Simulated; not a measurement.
# MoSe: magnetic order and moments

This session on MoSe sets out to relax the cell, then find which magnetic order is lowest, then follow the energy without spin against volume.

Program: an electronic-structure code. Level of theory: DFT PBE, scalar-relativistic, plane waves, PAW. These are calculated values, not measurements.

## 1. Starting point

Symmetry: Pm-3m, No. 221, cubic system. Conventional cell: a = 3.135 Å, b = 3.135 Å, c = 3.135 Å, α = 90.00°, β = 90.00°, γ = 90.00°. Mo (site symmetry m-3m) has 8 Se at 2.71 Å as nearest neighbours. Se (site symmetry m-3m) is surrounded by 8 Mo at 2.71 Å.

As a file:

```xyz
2
Lattice="3.1348 0.0000 0.0000 0.0000 3.1348 0.0000 0.0000 0.0000 3.1348" Properties=species:S:1:pos:R:3 pbc="T T T"
Mo    0.0000    0.0000    0.0000
Se    1.5674    1.5674    1.5674
```

This is a hypothetical structure, made by putting the elements on a prototype's sites.

## 2. Quick check of gap, pressure and forces

input.yaml

```yaml
crystal:
  lattice:
    - [3.1348264954, 0.0, 0.0]
    - [0.0, 3.1348264954, 0.0]
    - [0.0, 0.0, 3.1348264954]
  atoms:
    - { symbol: Mo, position: [0.0, 0.0, 0.0], spin: 2.0 }
    - { symbol: Se, position: [0.5, 0.5, 0.5] }
basis:
  ecutwfc: 420
kpoints:
  mp_grid: { grid: [6, 6, 6] }
hamiltonian:
  xc: pbe
scf:
  occupations: { method: gaussian, width: 0.1 }
  lower_state_search: "off"
output:
  forces: true
  stress: true
  eigenvalues: true
  populations: true
magnetization:
  spin_polarized: true
```

Command:

```
$ dft run input.yaml --threads 1 --pin off --max-ram 2560MiB --backend cpu --events-out ev --progress --plain --runs-dir out
```

The log of the run, shortened:

```text
[...]
SCF converged after 18 iterations
Magnetization: -0.0000 μB (15.0000 up, 15.0000 down)
Absolute magnetization: 0.0000 μB (∫|ρ↑−ρ↓|, with the PAW one-centre terms)
Spin contamination: 0.0000 ħ² per cell (⟨S²⟩ above its minimum at these occupations)
Per-site moments (μB) at R_I (Å): [(-4.131063252694956e-7, 1.1198712448575885), (1.6812322997992883e-7, 1.1198712448575885)]
Free energy (F): -10424.888162 eV
[...]
E sigma→0 (E₀):  -10424.884648 eV
Entropy (-TS):   -0.007027 eV (-3.514 meV/atom)
Fermi energy:    19.379640 eV
[...]
--- Forces (eV/Å), atoms counted from 1 ---
  atom   1  Mo    -0.00000000     0.00000000     0.00000000
  atom   2  Se    -0.00000000     0.00000000     0.00000000
[...]
--- Stress (GPa, compression-positive) ---
        1.890892      -0.000000       0.000000
       -0.000000       1.890892       0.000000
        0.000000      -0.000000       1.890892
  P = ⅓ Tr σ = 1.8909 GPa (18.909 kbar)
--- Band table (eV; the first three rows and the last of 40) ---
  k-point 0 ↑: bands = ["-41.7555", "-29.7125", "-29.7125", "-29.7060", "-29.7060", "-29.7060", "-15.7460", "-15.7460", "-15.7460", "2.7712", "15.7727", "15.7727", "17.5699", "17.5699", "17.5699", "20.0147", "20.0147", "20.0147", "22.9069", "28.9089"]
[...]
--- Löwdin populations: 2 sites ---
  site symbol       q [e]    m [muB]
     0     Mo     13.9740    -0.0000
     1     Se     15.8558     0.0000
  spilling = 0.005675 (of n_electrons = 30.000000)
```

It took 6.9 s on 1 thread of Intel Xeon at 2.50GHz (Skylake/Cascade Lake), shared host; peak memory 0.32 GiB.

Per atom:

| atom | Löwdin electrons |
| --- | --- |
| Mo1 | 13.97 |
| Se2 | 15.86 |

The Löwdin counts miss 0.17 of the 30 electrons, which the atomic orbitals do not span, so they are no charges.

Read-out: pressure 1.9 GPa, largest force 0.00 eV/Å, gap on this mesh none (metal). The gap decides the next run's mesh: 14×14×14 points.

## 3. Relaxing cell and atoms

input.yaml

```yaml
crystal:
  lattice:
    - [3.1348264954, 0.0, 0.0]
    - [0.0, 3.1348264954, 0.0]
    - [0.0, 0.0, 3.1348264954]
  atoms:
    - { symbol: Mo, position: [0.0, 0.0, 0.0] }
    - { symbol: Se, position: [0.5, 0.5, 0.5] }
basis:
  ecutwfc: 420
kpoints:
  mp_grid: { grid: [14, 14, 14] }
hamiltonian:
  xc: pbe
scf:
  occupations: { method: gaussian, width: 0.1 }
output:
  forces: true
  stress: true
  eigenvalues: true
relax:
  adjacent_minimum: "off"
  f_tol: 0.01
  max_steps: 80
  cell: { stress_tol: 0.05 }
```

Command:

```
$ dft run input.yaml --threads 1 --pin off --max-ram 2560MiB --backend cpu --events-out ev --progress --plain --runs-dir out
```

The log of the run:

```text
Warning: RAYON_NUM_THREADS=1 ignored (pool sized by the plan → 1); use --threads N
Engine: dft, x86_64-unknown-linux-gnu
Pseudopotentials: kind: paw
Pseudopotential: Mo, paw, valence charge 14, recommended cutoff 420 eV (normal), Mo.paw
Pseudopotential: Se, paw, valence charge 16, recommended cutoff 420 eV (normal), Se.paw
Functional definition: PBE
  parameter kappa = 0.804
  parameter beta = 0.06672455060314922
  exchange = pbe_x(kappa = kappa, mu = beta*pi^2/3)
  correlation = pbe_c(beta = beta)
Crystal: 2 atoms, lattice volume = 30.806 Å³
Basis set: ecut = 420 eV, 619 PW (Γ), exchange–correlation on 48×48×48 points (8 copies of the dense FFT grid, shifted against one another)
Bands: 19, of which v1, the nominal top of the filled ones, is band 15 counted from 1 (14 counted from 0)
Symmetry: 48 space group operations
Space group: Pm-3m (ITA 221), of the structure as read, at distance tolerance 3.1e-5 Å
k-points: 120 of 2744
Non-local potential: Mo, projectors of the file, l = 0: 3, l = 1: 2, l = 2: 2, l = 3: 1
Non-local potential: Se, projectors of the file, l = 0: 2, l = 1: 2, l = 2: 3, l = 3: 1
PAW form: soft (Blöchl's): semilocal exchange-correlation on the pseudo side does not see the compensation charge
PAW one-centre angular grid: Mo, 590 points (default); XC on 64 Gauss nodes
PAW one-centre angular grid: Se, 590 points (default); XC on 64 Gauss nodes
Initial density: superposition of atomic densities (neutral atoms: chi_scale 0, normalization atom), corrected by the library's trained network
Initial wavefunctions: pseudopotential atomic-orbital guess
Functional: x = pbe(κ = 0.804, μ = 0.2195149727645171), c = pbe(β = 0.06672455060314922)
SCF iter   1: F=—  HF=-10424.887283 eV  |F-HF|=—  |Δ(HF+E_count)|=         —  Δρ=8.10e-3  dr2=8.15e-3  ethr=1.77e-3  ⟨swp⟩=5.0  Hψ=10276  notcnv=0
preconditioner: auto → none  [metal: Δε(μ)=0.003 eV  Ē_g=8.497 eV  σ=0.100 eV  W_gap=0.02  n_scr=6 (ndim 8)  ℏωp=23.2 eV  f_vac=0.000  D(μ)=1.67/eV (n_scr^D=18)  sad-step TF]
SCF iter   2: F=—  HF=-10424.887724 eV  |F-HF|=—  |Δ(HF+E_count)|=   4.40e-4  Δρ=4.77e-3  dr2=3.74e-3  ethr=2.72e-5  ⟨swp⟩=1.4  Hψ=3370  notcnv=0
SCF iter   3: F=—  HF=-10424.887558 eV  |F-HF|=—  |Δ(HF+E_count)|=   1.66e-4  Δρ=3.74e-4  dr2=2.96e-5  ethr=1.25e-5  ⟨swp⟩=2.0  Hψ=2514  notcnv=0
SCF iter   4: F=—  HF=-10424.887555 eV  |F-HF|=—  |Δ(HF+E_count)|=   2.80e-6  Δρ=1.29e-4  dr2=4.02e-6  ethr=9.86e-8  ⟨swp⟩=2.0  Hψ=3936  notcnv=0
SCF iter   5: F=—  HF=-10424.887554 eV  |F-HF|=—  |Δ(HF+E_count)|=   1.47e-6  Δρ=5.37e-5  dr2=7.38e-7  ethr=1.34e-8  ⟨swp⟩=2.1  Hψ=3629  notcnv=0
SCF iter   6: F=-10424.887553 eV  HF=-10424.887553 eV  |F-HF|=5.46e-8  |Δ(HF+E_count)|=   3.17e-7  Δρ=1.19e-5  dr2=4.28e-8  ethr=3.33e-10  ⟨swp⟩=3.3  Hψ=9386  notcnv=0
SCF 1 converged in 6 iterations: F = -10424.887553 eV  dr2 = 4.28e-8
relax step   1: F+E_penalty+E_count = -10424.88755341 eV  Δ(F+E_penalty+E_count) = +0.000e0 eV  max|allowed force component| = 1.972e-30 eV/Å  Δτ_max = 0.0000 Å  P = +2.066 GPa  Ω = 30.806 Å³  (6 SCF iters, dr2 threshold 1.00e-7 eV, accepted)
Crystal: 2 atoms, lattice volume = 31.510 Å³
Initial density: handed on by an earlier stage of this run
Initial wavefunctions: those handed on with the density
iter 1 solved again at ethr=1.14e-6 eV; its pass at ethr=3.10e-3 eV (dr2=3.41e-4 eV) is discarded
SCF iter   1: F=—  HF=-10424.887362 eV  |F-HF|=—  |Δ(HF+E_count)|=         —  Δρ=9.84e-4  dr2=3.13e-4  ethr=1.14e-6  ⟨swp⟩=1.6  Hψ=12826  notcnv=0
preconditioner: auto → none  [metal: Δε(μ)=0.015 eV  Ē_g=8.314 eV  σ=0.100 eV  W_gap=0.08  n_scr=6 (ndim 8)  ℏωp=22.9 eV  f_vac=0.000  D(μ)=1.68/eV (n_scr^D=18)]
SCF iter   2: F=—  HF=-10424.887333 eV  |F-HF|=—  |Δ(HF+E_count)|=   2.84e-5  Δρ=4.15e-4  dr2=4.46e-5  ethr=1.04e-6  ⟨swp⟩=1.1  Hψ=2297  notcnv=0
SCF iter   3: F=—  HF=-10424.887350 eV  |F-HF|=—  |Δ(HF+E_count)|=   1.68e-5  Δρ=4.58e-5  dr2=2.90e-7  ethr=1.49e-7  ⟨swp⟩=2.2  Hψ=2882  notcnv=0
iter 4 did not close the SCF: its close was put off for the readings that it lacked (scf_convergence_deferred on its scf_iter line)
SCF iter   4: F=-10424.887350 eV  HF=-10424.887350 eV  |F-HF|=1.15e-8  |Δ(HF+E_count)|=   2.75e-7  Δρ=3.92e-6  dr2=7.07e-9  ethr=9.67e-10  ⟨swp⟩=2.2  Hψ=3674  notcnv=0
iter 5 did not close the SCF: its close was put off for the readings that it lacked (scf_convergence_deferred on its scf_iter line)
SCF iter   5: F=-10424.887350 eV  HF=-10424.887350 eV  |F-HF|=9.64e-11  |Δ(HF+E_count)|=   4.10e-9  Δρ=1.15e-6  dr2=2.48e-10  ethr=2.36e-11  ⟨swp⟩=2.0  Hψ=3933  notcnv=0
SCF iter   6: F=-10424.887350 eV  HF=-10424.887350 eV  |F-HF|=0.00e0  |Δ(HF+E_count)|=  1.09e-11  Δρ=2.86e-7  dr2=9.41e-12  ethr=1.00e-12  ⟨swp⟩=1.0  Hψ=6782  notcnv=0
SCF 2 converged in 6 iterations: F = -10424.887350 eV  dr2 = 9.41e-12
relax step   2: F+E_penalty+E_count = -10424.88735017 eV  Δ(F+E_penalty+E_count) = +2.032e-4 eV  max|allowed force component| = 6.574e-31 eV/Å  Δτ_max = 0.0000 Å  P = -2.010 GPa  Ω = 31.510 Å³  energy of the carried Pulay correction = -1.300e-4 eV  (6 SCF iters, dr2 threshold 2.00e-7 eV, rejected (line search))
Crystal: 2 atoms, lattice volume = 31.143 Å³
iter 1 solved again at ethr=2.58e-7 eV; its pass at ethr=3.10e-3 eV (dr2=7.75e-5 eV) is discarded
SCF iter   1: F=—  HF=-10424.889683 eV  |F-HF|=—  |Δ(HF+E_count)|=         —  Δρ=5.04e-4  dr2=7.81e-5  ethr=2.58e-7  ⟨swp⟩=3.0  Hψ=12726  notcnv=0
preconditioner: auto → none  [metal: Δε(μ)=0.007 eV  Ē_g=8.396 eV  σ=0.100 eV  W_gap=0.04  n_scr=6 (ndim 8)  ℏωp=23.0 eV  f_vac=0.000  D(μ)=1.66/eV (n_scr^D=18)]
SCF iter   2: F=—  HF=-10424.889689 eV  |F-HF|=—  |Δ(HF+E_count)|=   6.15e-6  Δρ=2.15e-4  dr2=1.14e-5  ethr=2.58e-7  ⟨swp⟩=1.1  Hψ=2299  notcnv=0
SCF iter   3: F=—  HF=-10424.889687 eV  |F-HF|=—  |Δ(HF+E_count)|=   1.62e-6  Δρ=2.30e-5  dr2=7.66e-8  ethr=3.81e-8  ⟨swp⟩=2.2  Hψ=3004  notcnv=0
SCF iter   4: F=—  HF=-10424.889689 eV  |F-HF|=—  |Δ(HF+E_count)|=   1.75e-6  Δρ=1.44e-6  dr2=9.54e-10  ethr=2.55e-10  ⟨swp⟩=2.5  Hψ=3715  notcnv=0
SCF iter   5: F=—  HF=-10424.889689 eV  |F-HF|=—  |Δ(HF+E_count)|=  6.49e-10  Δρ=4.97e-7  dr2=3.82e-11  ethr=3.18e-12  ⟨swp⟩=2.0  Hψ=3874  notcnv=0
SCF iter   6: F=-10424.889689 eV  HF=-10424.889689 eV  |F-HF|=1.82e-12  |Δ(HF+E_count)|=  1.27e-11  Δρ=1.49e-7  dr2=2.40e-12  ethr=1.00e-12  ⟨swp⟩=5.0  Hψ=9646  notcnv=0
SCF 3 converged in 6 iterations: F = -10424.889689 eV  dr2 = 2.40e-12
relax step   3: F+E_penalty+E_count = -10424.88968907 eV  Δ(F+E_penalty+E_count) = -2.136e-3 eV  max|allowed force component| = 3.155e-30 eV/Å  Δτ_max = 0.0000 Å  P = +0.048 GPa  Ω = 31.143 Å³  energy of the carried Pulay correction = -6.258e-5 eV  (6 SCF iters, accepted)
Initial wavefunctions: pseudopotential atomic-orbital guess (no wavefunctions were taken with the density)
iter 1 solved again at ethr=1.01e-8 eV; its pass at ethr=3.10e-3 eV (dr2=3.02e-6 eV) is discarded
SCF iter   1: F=—  HF=-10424.889560 eV  |F-HF|=—  |Δ(HF+E_count)|=         —  Δρ=4.97e-4  dr2=1.60e-6  ethr=1.01e-8  ⟨swp⟩=3.1  Hψ=17023  notcnv=0
preconditioner: auto → none  [metal: Δε(μ)=0.006 eV  Ē_g=8.398 eV  σ=0.100 eV  W_gap=0.03  n_scr=6 (ndim 8)  ℏωp=23.0 eV  f_vac=0.000  D(μ)=1.66/eV (n_scr^D=18)]
SCF iter   2: F=—  HF=-10424.889708 eV  |F-HF|=—  |Δ(HF+E_count)|=   1.48e-4  Δρ=2.49e-4  dr2=4.00e-7  ethr=5.35e-9  ⟨swp⟩=1.0  Hψ=2280  notcnv=0
SCF iter   3: F=—  HF=-10424.889752 eV  |F-HF|=—  |Δ(HF+E_count)|=   4.35e-5  Δρ=2.07e-6  dr2=1.90e-10  ethr=1.33e-9  ⟨swp⟩=1.0  Hψ=2280  notcnv=0
SCF iter   4: F=—  HF=-10424.889752 eV  |F-HF|=—  |Δ(HF+E_count)|=   1.84e-9  Δρ=4.81e-7  dr2=8.04e-11  ethr=1.00e-12  ⟨swp⟩=2.0  Hψ=3964  notcnv=0
iter 5 did not close the SCF: its close was put off for the readings that it lacked (scf_convergence_deferred on its scf_iter line)
SCF iter   5: F=-10424.889752 eV  HF=-10424.889752 eV  |F-HF|=1.82e-12  |Δ(HF+E_count)|=  1.82e-12  Δρ=1.47e-7  dr2=6.84e-12  ethr=1.00e-12  ⟨swp⟩=1.0  Hψ=2280  notcnv=0
SCF iter   6: F=-10424.889752 eV  HF=-10424.889752 eV  |F-HF|=1.82e-12  |Δ(HF+E_count)|=    0.00e0  Δρ=2.63e-8  dr2=1.52e-13  ethr=1.00e-12  ⟨swp⟩=3.7  Hψ=8705  notcnv=0
SCF 4 converged in 6 iterations: F = -10424.889752 eV  dr2 = 1.52e-13
relax step   4: F+E_penalty+E_count = -10424.88975186 eV  Δ(F+E_penalty+E_count) = -6.279e-5 eV  max|allowed force component| = 2.367e-30 eV/Å  Δτ_max = 0.0000 Å  P = +0.046 GPa  Ω = 31.143 Å³  stress off target by 4.60e-2 GPa  SCF on the basis re-selected at this cell (its energy is not comparable with the rows above)  (6 SCF iters)
basis re-selected at this cell: Δ(F+E_penalty+E_count) = -6.279e-5 eV, ΔP = -0.002 GPa vs the last step (what re-selecting the basis moved, of the pressure what is left beyond the Pulay correction that the steps carried, after the strain that the cell walked since its last selection, with what the two solves' SCF thresholds leave and, on support functions, any second-order correction that the steps lacked; it is no measure of the basis error at this ecutwfc). This SCF's stress stands 4.60e-2 GPa from its target on what of the cell is left free (relax.cell.stress_tol is 5.00e-2 GPa) and its largest allowed force component is 2.37e-30 eV/Å (relax.f_tol is 1.00e-2 eV/Å): within both
SCF converged after 6 iterations
Free energy (F): -10424.889752 eV
Harris-Foulkes:  -10424.889752 eV  (|F-HF|=1.82e-12)
Internal energy: -10424.881433 eV  (E = F + TS)
E sigma→0 (E₀):  -10424.885592 eV
Entropy (-TS):   -0.008319 eV (-4.160 meV/atom)
Fermi energy:    19.166696 eV
--- Per-component energies (eV) ---
  E_band       = -315.481680
  E_kinetic    = 563.065052
  E_local      = -2584.661189  (includes V_loc(G=0)·N_el)
  E_nonlocal   = -449.043154
  E_hartree    = 1206.356043
  E_xc         = -288.725964
  E_vxc        = -328.818556  (∫ρ·V_xc dr)
  E_paw        = -5114.917381  (= ΣΔE_a)
  E_vpaw       = 71.264646  (= ΣTr[D̂ρ^β])
  E_aug_tail   = -0.000566  (compensation charges beyond the density's cutoff)
  E_ewald      = -3756.954274
  E_smearing   = -0.008319  (= −TS)
  E_closure    = 0.000000  (closes the sum)
  Σ components = -10424.889752   (vs F -10424.889752, Δ=0.00e0)
--- Forces (eV/Å), atoms counted from 1 ---
  atom   1  Mo    -0.00000000     0.00000000     0.00000000
  atom   2  Se    -0.00000000     0.00000000     0.00000000
  max |Σ_I F_I| component: 6.57e-30 eV/Å
--- Stress (GPa, compression-positive) ---
        0.046022       0.000000       0.000000
        0.000000       0.046022       0.000000
        0.000000       0.000000       0.046022
  P = ⅓ Tr σ = 0.0460 GPa (0.460 kbar)
--- Band table (eV; the first three rows and the last of 120) ---
  k-point 0: bands = ["-41.9465", "-29.9452", "-29.9452", "-29.9389", "-29.9389", "-29.9389", "-15.9431", "-15.9431", "-15.9431", "2.6022", "15.6035", "15.6035", "17.3205", "17.3205", "17.3205", "19.7966", "19.7966", "19.7966", "22.5394"]
  k-point 1: bands = ["-41.9454", "-29.9452", "-29.9448", "-29.9390", "-29.9390", "-29.9389", "-15.9581", "-15.9416", "-15.9416", "2.6678", "15.3015", "15.6414", "17.1584", "17.1584", "17.3524", "19.8109", "20.0019", "20.0019", "22.9006"]
  k-point 2: bands = ["-41.9424", "-29.9451", "-29.9438", "-29.9393", "-29.9393", "-29.9389", "-16.0001", "-15.9374", "-15.9374", "2.8589", "14.4605", "15.7507", "16.7896", "16.7896", "17.6282", "19.8514", "20.5043", "20.5043", "23.6842"]
  k-point 119: bands = ["-41.8825", "-29.9434", "-29.9434", "-29.9434", "-29.9338", "-29.9338", "-16.1451", "-16.1451", "-16.1451", "6.4719", "11.6014", "11.6014", "11.6014", "21.5072", "21.5072", "22.0968", "22.0968", "22.0968", "23.7910"]
--- Relaxed structure (3 steps of the walk, 2 accepted, 1 SCFs on fresh bases) ---
  F+E_penalty+E_count = -10424.88975186 eV   max|allowed force component| = 2.367e-30 eV/Å   (the final SCF, on the basis selected at the relaxed cell)
  cell:  # Å, volume = 31.1429 Å³
    - [3.1462013391714243, -1.2839532962581572e-34, 0.0]
    - [1.2839532962581572e-34, 3.1462013391714243, 0.0]
    - [0.0, 0.0, 3.1462013391714243]
  atoms:
    - { symbol: Mo, position: [1.455110337127383e-49, -3.637775842818458e-49, -4.365331011382149e-49] }
    - { symbol: Se, position: [0.49999999999999994, 0.49999999999999994, 0.49999999999999994] }
```

It took 37 s on 1 thread of Intel Xeon at 2.50GHz (Skylake/Cascade Lake), shared host; peak memory 0.4 GiB.

Step by step:

```csv
step,energy from step 1 (eV/cell),largest force component (eV/Å),pressure (GPa),volume (Å³)
1,0.0000,0.0000,2.07,30.81
2,0.0002,0.0000,-2.01,31.51
3,-0.0021,0.0000,0.05,31.14
4,-0.0022,0.0000,0.05,31.14
```

Step 1 is the start. Step 4 repeats the geometry before it on a plane-wave basis chosen anew for that cell, so its energy need not be comparable with the rows above. Step 2 was tried and not accepted.

|  | before | after | change |
| --- | --- | --- | --- |
| a (Å) | 3.135 | 3.146 | +0.4 % |
| b (Å) | 3.135 | 3.146 | +0.4 % |
| c (Å) | 3.135 | 3.146 | +0.4 % |
| volume (Å³/atom) | 15.40 | 15.57 | +1.1 % |
| shortest distance (Å) | 2.715 | 2.725 | +0.4 % |
| space group (0.01 Å) | Pm-3m | Pm-3m | same |

Forces and stress were held to the start's 48 operations: a distortion of lower symmetry was not tested.

## 4. Start: large parallel starting moments

input.yaml

```yaml
crystal:
  lattice:
    - [3.1462013392, 0.0, 0.0]
    - [0.0, 3.1462013392, 0.0]
    - [0.0, 0.0, 3.1462013392]
  atoms:
    - { symbol: Mo, position: [0.0, 0.0, 0.0], spin: 3.5 }
    - { symbol: Se, position: [0.5, 0.5, 0.5] }
basis:
  ecutwfc: 420
kpoints:
  mp_grid: { grid: [14, 14, 14] }
hamiltonian:
  xc: pbe
scf:
  occupations: { method: gaussian, width: 0.1 }
  lower_state_search: "off"
output:
  forces: true
  stress: true
  eigenvalues: true
  populations: true
magnetization:
  spin_polarized: true
```

Command:

```
$ dft run input.yaml --threads 1 --pin off --max-ram 2560MiB --backend cpu --events-out ev --progress --plain --runs-dir out
```

The log of the run, shortened:

```text
Warning: RAYON_NUM_THREADS=1 ignored (pool sized by the plan → 1); use --threads N
[...]
[... 4 set-up lines as earlier in the session ...]
[...]
Crystal: 2 atoms, lattice volume = 31.143 Å³
Basis set: ecut = 420 eV, 619 PW (Γ), exchange–correlation on 48×48×48 points (8 copies of the dense FFT grid, shifted against one another)
Bands: 21, of which v1, the nominal top of the filled ones, is band 15 counted from 1 (14 counted from 0)
[... 2 set-up lines as earlier in the session ...]
Magnetic group: BNS 221.92 (UNI 1594), of the structure as read, at distance tolerance 3.1e-5 Å
k-points: 120 of 2744
[...]
Starting moments: Σ|m| = 3.5 μB on 1 of 2 sites
[...]
WARN: the starting moments were not kept: the SCF closed with an absolute magnetisation of 1.5e-6 μB, where they sum to 3.5 μB in size (1 site). That is at most 0.1 of that sum. Measured as dr2_m measures the in/out step, that magnetisation stands 6.1e-13 eV from none, at or under the [...]
SCF converged after 13 iterations
Magnetization: -0.0000 μB (15.0000 up, 15.0000 down)
Absolute magnetization: 0.0000 μB (∫|ρ↑−ρ↓|, with the PAW one-centre terms)
Spin contamination: 0.0000 ħ² per cell (⟨S²⟩ above its minimum at these occupations)
Per-site moments (μB) at R_I (Å): [(-1.142758165123035e-6, 1.1239347426317265), (2.0046222099707773e-7, 1.1239347426317265)]
Free energy (F): -10424.889752 eV
[...]
E sigma→0 (E₀):  -10424.885592 eV
Entropy (-TS):   -0.008319 eV (-4.160 meV/atom)
Fermi energy:    19.166695 eV
[...]
--- Forces (eV/Å), atoms counted from 1 ---
  atom   1  Mo    -0.00000000     0.00000000     0.00000000
  atom   2  Se     0.00000000    -0.00000000    -0.00000000
[...]
--- Stress (GPa, compression-positive) ---
        0.046016       0.000000       0.000000
       -0.000000       0.046016       0.000000
        0.000000      -0.000000       0.046016
  P = ⅓ Tr σ = 0.0460 GPa (0.460 kbar)
--- Band table (eV; the first three rows and the last of 240) ---
[... band rows left out ...]
[...]
--- Löwdin populations: 2 sites ---
  site symbol       q [e]    m [muB]
     0     Mo     13.9771    -0.0000
     1     Se     15.8643     0.0000
  spilling = 0.005285 (of n_electrons = 30.000000)
```

Run time: 31 s. Hardware: 1 thread of Intel Xeon at 2.50GHz (Skylake/Cascade Lake), shared host; peak memory 0.43 GiB.

Result: -5212.4428 eV/atom at zero smearing, pressure 0.05 GPa and no gap on the mesh. The moments have vanished. The log warns that the starting moments were lost.

[end of part 1 of 2]
